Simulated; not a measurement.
Hf2Pd2Se2Br2O3:

```
CELL_PARAMETERS angstrom
7.58666 -1.70971 -1.17576
7.58666 1.70971 -1.17576
-2.02446 0.00000 13.05155
ATOMIC_POSITIONS crystal
Hf 0.94514 0.94514 0.06144
Hf 0.60628 0.60628 0.28309
Pd 0.17920 0.17920 0.50964
Pd 0.32286 0.32286 0.74307
Se 0.92232 0.92232 0.84566
Se 0.78991 0.78991 0.58800
Br 0.58645 0.58645 0.04520
Br 0.24604 0.24604 0.28651
O 0.59701 0.59701 0.42127
O 0.38554 0.38554 0.07302
O 0.03094 0.03094 0.22169
```

The cell was built by a generator and needn't be a form met in nature.

* Program: an electronic-structure code
* Task: relaxation of cell and atoms
* Functional: PBEsol
* Potentials or basis: built-in PAW
* Cutoff: 420 eV (not typed: the program's choice for these potentials)
* k mesh: 6 × 6 × 2
* Occupations: fermi-dirac, width 0.05 eV
* Spin: no spin polarisation

At the start: volume 30.04 Å³/atom.

Question: How do energy, volume and symmetry change on relaxing?

Answer: It ends after 33 steps and the volume is 25.22 Å³/atom (-16.0 %); space group Cm (No. 8, to 0.05 Å).

The path:
| step | energy change (eV) | largest force (eV/Å) | volume (Å³) |
| --- | --- | --- | --- |
| 1 | 0.0000 | 0.3530 | 330.44 |
| 2 | -0.0890 | 0.5765 | 316.36 |
| 3 | -0.1338 | 0.2713 | 318.13 |
| 4 | -0.1370 | 0.3954 | 320.71 |
| 5 | -0.1538 | 0.2699 | 319.64 |
| 6 | -0.1608 | 0.1334 | 316.28 |
| 7 | -0.1654 | 0.0696 | 314.33 |
| 8 | -0.1657 | 0.0254 | 314.68 |
| 9 | -0.1664 | 0.0108 | 314.17 |
| 10 | -0.1566 | 0.0100 | 314.17 |
| 11 | -0.1583 | 0.0347 | 312.38 |
| 12 | -0.1601 | 0.0179 | 311.22 |
| 13 | -0.1618 | 0.0267 | 309.54 |
| 14 | -0.1649 | 0.0307 | 306.29 |
| 15 | -0.1676 | 0.0280 | 303.36 |
| 16 | -0.1687 | 0.0168 | 302.20 |
| 17 | -0.1711 | 0.0233 | 299.35 |
| 18 | -0.1725 | 0.0182 | 297.72 |
| 19 | -0.1736 | 0.0123 | 296.36 |
| 20 | -0.1756 | 0.0193 | 293.99 |
| 21 | -0.1773 | 0.0148 | 291.85 |
| 22 | -0.1806 | 0.0237 | 287.84 |
| 23 | -0.1812 | 0.0075 | 287.17 |
| 24 | -0.1832 | 0.0085 | 284.64 |
| 25 | -0.1850 | 0.0118 | 282.10 |
| 26 | -0.1847 | 0.0051 | 282.54 |
| 27 | -0.1741 | 0.0069 | 282.54 |
| 28 | -0.1761 | 0.0571 | 281.37 |
| 29 | -0.1821 | 0.0340 | 276.42 |
| 30 | -0.1815 | 0.0481 | 277.21 |
| 31 | -0.1815 | 0.0109 | 277.48 |
| 32 | -0.1815 | 0.0035 | 277.42 |
| 33 | -0.1776 | 0.0033 | 277.42 |

Final structure:
```cif
data_structure
_symmetry_space_group_name_H-M 'P 1'
_symmetry_Int_Tables_number 1
_cell_length_a 6.8288
_cell_length_b 6.8288
_cell_length_c 13.4012
_cell_angle_alpha 111.261
_cell_angle_beta 111.261
_cell_angle_gamma 28.601
_cell_volume 277.42
loop_
_atom_site_label
_atom_site_type_symbol
_atom_site_fract_x
_atom_site_fract_y
_atom_site_fract_z
_atom_site_occupancy
Hf1 Hf 0.93388 0.93388 0.05493 1
Hf2 Hf 0.61120 0.61120 0.29366 1
Pd1 Pd 0.16822 0.16822 0.49615 1
Pd2 Pd 0.32726 0.32726 0.73387 1
Se1 Se 0.93592 0.93592 0.85079 1
Se2 Se 0.80106 0.80106 0.58343 1
Br1 Br 0.60516 0.60516 0.06666 1
Br2 Br 0.27757 0.27757 0.31395 1
O1 O 0.56973 0.56973 0.41434 1
O2 O 0.35837 0.35837 0.05069 1
O3 O 0.02334 0.02334 0.22013 1
```

Caveat: the volume moved by over 15 %; the plane-wave basis is chosen anew once the cell has moved, so the energies of steps on either side of that aren't comparable; the PAW data sets come from PBE, with cores solved anew for the run's functional, which leaves a small shift of forces and pressure.
